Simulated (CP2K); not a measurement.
# CH8BNO (SMILES C[NH2+][BH2-]O): GFN1-xTB

Aim: the energy change on altering one bond length of CH8BNO at GFN1-xTB, from 2 runs. 

The results are computed with CP2K 2026.2.

1 further run of the same task is left out (set aside as unsound or not needed).

## (1) Starting point

CH8BNO: 12 atoms, total charge 0, spin state singlet. As SMILES, `C[NH2+][BH2-]O`. Geometry: relaxed at GFN2-xTB. This is one conformer, not always the lowest.

Bond lengths: C1–N2 1.455 Å, N2–B3 1.756 Å, B3–O4 1.419 Å, C1–H5 1.088 Å, C1–H6 1.093 Å, C1–H7 1.088 Å, N2–H8 1.015 Å, N2–H9 1.016 Å, B3–H10 1.196 Å, B3–H11 1.187 Å, O4–H12 0.955 Å. Some angles: C1–N2–B3 116.2°, N2–B3–O4 103.2°, C1–N2–H8 111.7°, C1–N2–H9 111.3°, B3–N2–H8 102.4°, B3–N2–H9 106.2°, N2–C1–H5 108.8°, N2–C1–H6 112.4°, N2–C1–H7 108.9°, N2–B3–H10 103.1°.

## (2) Energy and forces at GFN1-xTB

molecule.xyz reads:

```xyz
12

C     -0.789570     1.348880    -0.253640
N     -0.462950     0.084230     0.388290
B      0.812490    -0.860130    -0.363260
O      0.834610    -2.047870     0.411950
H     -1.070760     1.155390    -1.286430
H     -1.605580     1.873010     0.251340
H      0.096390     1.980670    -0.257000
H     -1.247970    -0.559180     0.372540
H     -0.182470     0.222430     1.354520
H      1.763760    -0.139350    -0.286990
H      0.379490    -1.046270    -1.453150
H      1.472570    -2.011810     1.121830
```

job.inp reads:

```
&GLOBAL
  PROJECT job
  RUN_TYPE ENERGY_FORCE
  PRINT_LEVEL MEDIUM
&END GLOBAL

&FORCE_EVAL
  METHOD QUICKSTEP
  &DFT
    &QS
      METHOD XTB
      EPS_DEFAULT 1.0E-10
      &XTB
        GFN_TYPE 1
        CHECK_ATOMIC_CHARGES F
      &END XTB
    &END QS
    &POISSON
      PERIODIC NONE
      POISSON_SOLVER ANALYTIC
    &END POISSON
    &SCF
      SCF_GUESS ATOMIC
      EPS_SCF 1.0E-06
      MAX_SCF 80
      &DIAGONALIZATION
        ALGORITHM STANDARD
      &END DIAGONALIZATION
      &MIXING
        METHOD BROYDEN_MIXING
        ALPHA 0.3
        NBUFFER 8
      &END MIXING
    &END SCF
    &PRINT
      &MOMENTS
        PERIODIC F
        REFERENCE COM
        MAX_MOMENT 1
      &END MOMENTS
      &MO ON
        ENERGIES T
        OCCUPATION_NUMBERS T
        NDIGITS 6
        &EACH
          QS_SCF 0
        &END EACH
        ADD_LAST NUMERIC
      &END MO
      &HIRSHFELD OFF
      &END HIRSHFELD
    &END PRINT
  &END DFT
  &SUBSYS
    &CELL
      ABC 13.4 14 12.8
      PERIODIC NONE
    &END CELL
    &TOPOLOGY
      COORD_FILE_NAME molecule.xyz
      COORD_FILE_FORMAT XYZ
      &CENTER_COORDINATES
      &END CENTER_COORDINATES
    &END TOPOLOGY
  &END SUBSYS
  &PRINT
    &FORCES ON
    &END FORCES
  &END PRINT
&END FORCE_EVAL
```

Launch:

```
$ OMP_NUM_THREADS=1 cp2k.psmp -i job.inp > job.out 2>&1
```

Standard output:

```text
CP2K| version string:                                       CP2K version 2026.2
[...]
 GLOBAL| Method name                                                        CP2K
[...]
 GLOBAL| Run type                                                   ENERGY_FORCE
[...]
                             - Atoms:                                         12
[...]
                             - Spherical basis functions:                     32
[...]
 Number of electrons:                                                         26
[...]
     1 NoMix/Diag. 0.30E+00    0.0     0.39319144       -15.6687968062 -1.57E+01
[...]
    33 Broy./Diag. 0.30E+00    0.0     0.00000069       -15.7532175209  6.53E-08
  *** SCF run converged in    33 steps ***
[...]
 TB_DIPOLE| Moment [Debye]         -2.14130079       3.42646760       1.91125765
 TB_DIPOLE| Derivative [a.u.]       0.00000000       0.00000000       0.00000000
[...]
 ENERGY| Total FORCE_EVAL ( QS ) energy [hartree]            -15.753217487538164
 FORCES| Atomic forces [hartree/bohr]
 FORCES|   Atom     x               y               z               |f|
 FORCES|      1  5.46295668E-05  3.15220723E-03 -2.91475544E-03   4.29362249E-03
 FORCES|      2 -7.78507266E-04 -5.99399536E-03  6.11918928E-03   8.60107734E-03
 FORCES|      3 -2.70886351E-03  2.72050789E-03 -4.70458238E-03   6.07224835E-03
 FORCES|      4 -1.38011618E-03 -3.42862911E-03  5.36067409E-03   6.51130133E-03
 FORCES|      5 -1.31456842E-03 -1.02200236E-03 -1.45754759E-03   2.21292203E-03
 FORCES|      6  4.11984307E-04 -2.09718234E-03  1.19470680E-03   2.44851571E-03
 FORCES|      7  1.46556913E-03  9.72884213E-04  1.15520910E-03   2.10449629E-03
 FORCES|      8  1.20613480E-03  2.77112218E-03  2.21059248E-04   3.03030468E-03
 FORCES|      9 -9.95180620E-04 -1.43861359E-04 -3.22794088E-03   3.38092930E-03
 FORCES|     10  5.14580761E-03  4.08997101E-03  9.70490199E-04   6.64447515E-03
 FORCES|     11 -2.64638369E-03  9.96737935E-04 -6.23551721E-03   6.84678815E-03
 FORCES|     12  1.53949427E-03 -2.01775992E-03  3.51901478E-03   4.33876281E-03
 FORCES| Sum    -8.89045781E-17  3.36970035E-16 -9.10729825E-17
[...]
```

It took 1.9 s on 1 thread of Intel Xeon Platinum 8259CL at 2.50GHz (Skylake/Cascade Lake), shared host; peak memory 0.19 GiB.

## (3) The distorted shape at the same level

molecule.xyz reads:

```xyz
12

C     -1.012863     1.336259    -0.502106
N     -0.686243     0.071609     0.139824
B      0.589197    -0.872751    -0.611726
O      0.611317    -2.060491     0.163484
H     -1.294053     1.142769    -1.534896
H     -1.828873     1.860389     0.002874
H     -0.126903     1.968049    -0.505466
H     -1.471263    -0.571801     0.124074
H     -0.405763     0.209809     1.106054
H      1.540467    -0.151971    -0.535456
H      0.156197    -1.058891    -1.701616
H      1.472570    -2.011810     1.121830
```

qs.inp reads:

```
&global
    project_name qs
    run_type ENERGY_FORCE
    print_level MEDIUM
&end global

&force_eval
    method QS
    &dft
        # Quickstep
        &qs
            method XTB
            eps_default 1.0E-10
            &xtb
                gfn_type 1
                check_atomic_charges F
            &end xtb
        &end qs
        # no periodic images
        &poisson
            periodic NONE
            poisson_solver ANALYTIC
        &end poisson
        # self-consistent field
        &scf
            scf_guess ATOMIC
            eps_scf 1.0E-06
            max_scf 80
            &diagonalization
                algorithm STANDARD
            &end diagonalization
            &mixing
                method BROYDEN_MIXING
                alpha 0.3
                nbuffer 8
            &end mixing
        &end scf
        &print
            &moments
                periodic F
                reference COM
                max_moment 1
            &end moments
            &mo ON
                energies T
                occupation_numbers T
                ndigits 6
                &each
                    qs_scf 0
                &end each
                add_last NUMERIC
            &end mo
            &hirshfeld OFF
            &end hirshfeld
        &end print
    &end dft
    &subsys
        &cell
            abc 13.4 14 12.8
            periodic NONE
        &end cell
        &topology
            coord_file_name molecule.xyz
            coord_file_format XYZ
            &center_coordinates
            &end center_coordinates
        &end topology
    &end subsys
    &print
        &forces ON
        &end forces
    &end print
&end force_eval
```

Launch:

```
$ OMP_NUM_THREADS=1 cp2k.psmp -i qs.inp -o qs.out
```

Standard output:

```text
CP2K| version string:                                       CP2K version 2026.2
[...]
 GLOBAL| Method name                                                        CP2K
[...]
 GLOBAL| Run type                                                   ENERGY_FORCE
[...]
                             - Atoms:                                         12
[...]
                             - Spherical basis functions:                     32
[...]
 Number of electrons:                                                         26
[...]
     1 NoMix/Diag. 0.30E+00    0.0     0.93398783       -15.5669571827 -1.56E+01
[...]
    27 Broy./Diag. 0.30E+00    0.0     0.00000080       -15.7030186303 -2.18E-06
  *** SCF run converged in    27 steps ***
[...]
 TB_DIPOLE| Moment [Debye]         -1.99572466       3.45322317       2.00935875
 TB_DIPOLE| Derivative [a.u.]       0.00000000       0.00000000       0.00000000
[...]
 ENERGY| Total FORCE_EVAL ( QS ) energy [hartree]            -15.703019520330907
 FORCES| Atomic forces [hartree/bohr]
 FORCES|   Atom     x               y               z               |f|
 FORCES|      1  5.21846049E-05  3.06916373E-03 -2.83726743E-03   4.18002102E-03
 FORCES|      2 -1.22277910E-03 -5.44200182E-03  6.16007062E-03   8.31005671E-03
 FORCES|      3  1.54245961E-03  1.77012459E-03  1.60701518E-03   2.84517495E-03
 FORCES|      4  7.51047637E-02  7.11445272E-04  8.86403923E-02   1.16182403E-01
 FORCES|      5 -1.33144386E-03 -9.93894566E-04 -1.46931761E-03   2.21798634E-03
 FORCES|      6  3.85986740E-04 -2.06003895E-03  1.18150198E-03   2.40597032E-03
 FORCES|      7  1.47334808E-03  9.72239824E-04  1.15422087E-03   2.10908290E-03
 FORCES|      8  1.26636165E-03  2.79713989E-03  2.74891323E-04   3.08273071E-03
 FORCES|      9 -9.12469039E-04 -2.90703345E-04 -3.23866886E-03   3.37728947E-03
 FORCES|     10  4.29936432E-03  4.72058672E-03 -5.13544072E-04   6.40563814E-03
 FORCES|     11 -2.87955598E-03 -1.03544395E-03 -5.60630141E-03   6.38706524E-03
 FORCES|     12 -7.77782207E-02 -4.21861739E-03 -8.53529929E-02   1.15552507E-01
 FORCES| Sum    -1.80411242E-16 -9.71445147E-17  8.32667268E-17
[...]
```

Wall time 1.6 s (1 thread of Intel Xeon Platinum 8259CL at 2.50GHz (Skylake/Cascade Lake), shared host); peak memory 0.19 GiB.

## (4) What came out

At GFN1-xTB:

| quantity | value |
| --- | --- |
| first shape: total energy | -15.75322 Eh |
| first shape: dipole moment (from atomic charges alone) | 4.47 D |
| first shape: HOMO energy | -10.71 eV |
| first shape: dispersion energy | -8.16 kJ/mol |
| first shape: largest force on an atom | 0.442 eV/Å |
| distorted shape: total energy | -15.70302 Eh |
| distorted shape: dipole moment (from atomic charges alone) | 4.47 D |
| distorted shape: HOMO energy | -10.70 eV |
| distorted shape: dispersion energy | -8.46 kJ/mol |
| distorted shape: largest force on an atom | 5.974 eV/Å |
| energy change with the O4–H12 bond stretched from 0.955 to 1.289 Å | 1.366 eV |

What this shows: With the O4–H12 bond stretched from 0.955 to 1.289 Å the energy rises by 1.37 eV (132 kJ/mol). The first shape isn't relaxed at this level, so the change isn't measured from a minimum. The largest force (first shape) is 0.44 eV/Å: the shape isn't a stationary point for this species at this level. The dipole (first shape) comes from point charges on the atoms alone, without atomic dipoles, so it is partial. The dipole (distorted shape) comes from point charges on the atoms alone, without atomic dipoles, so it is partial.
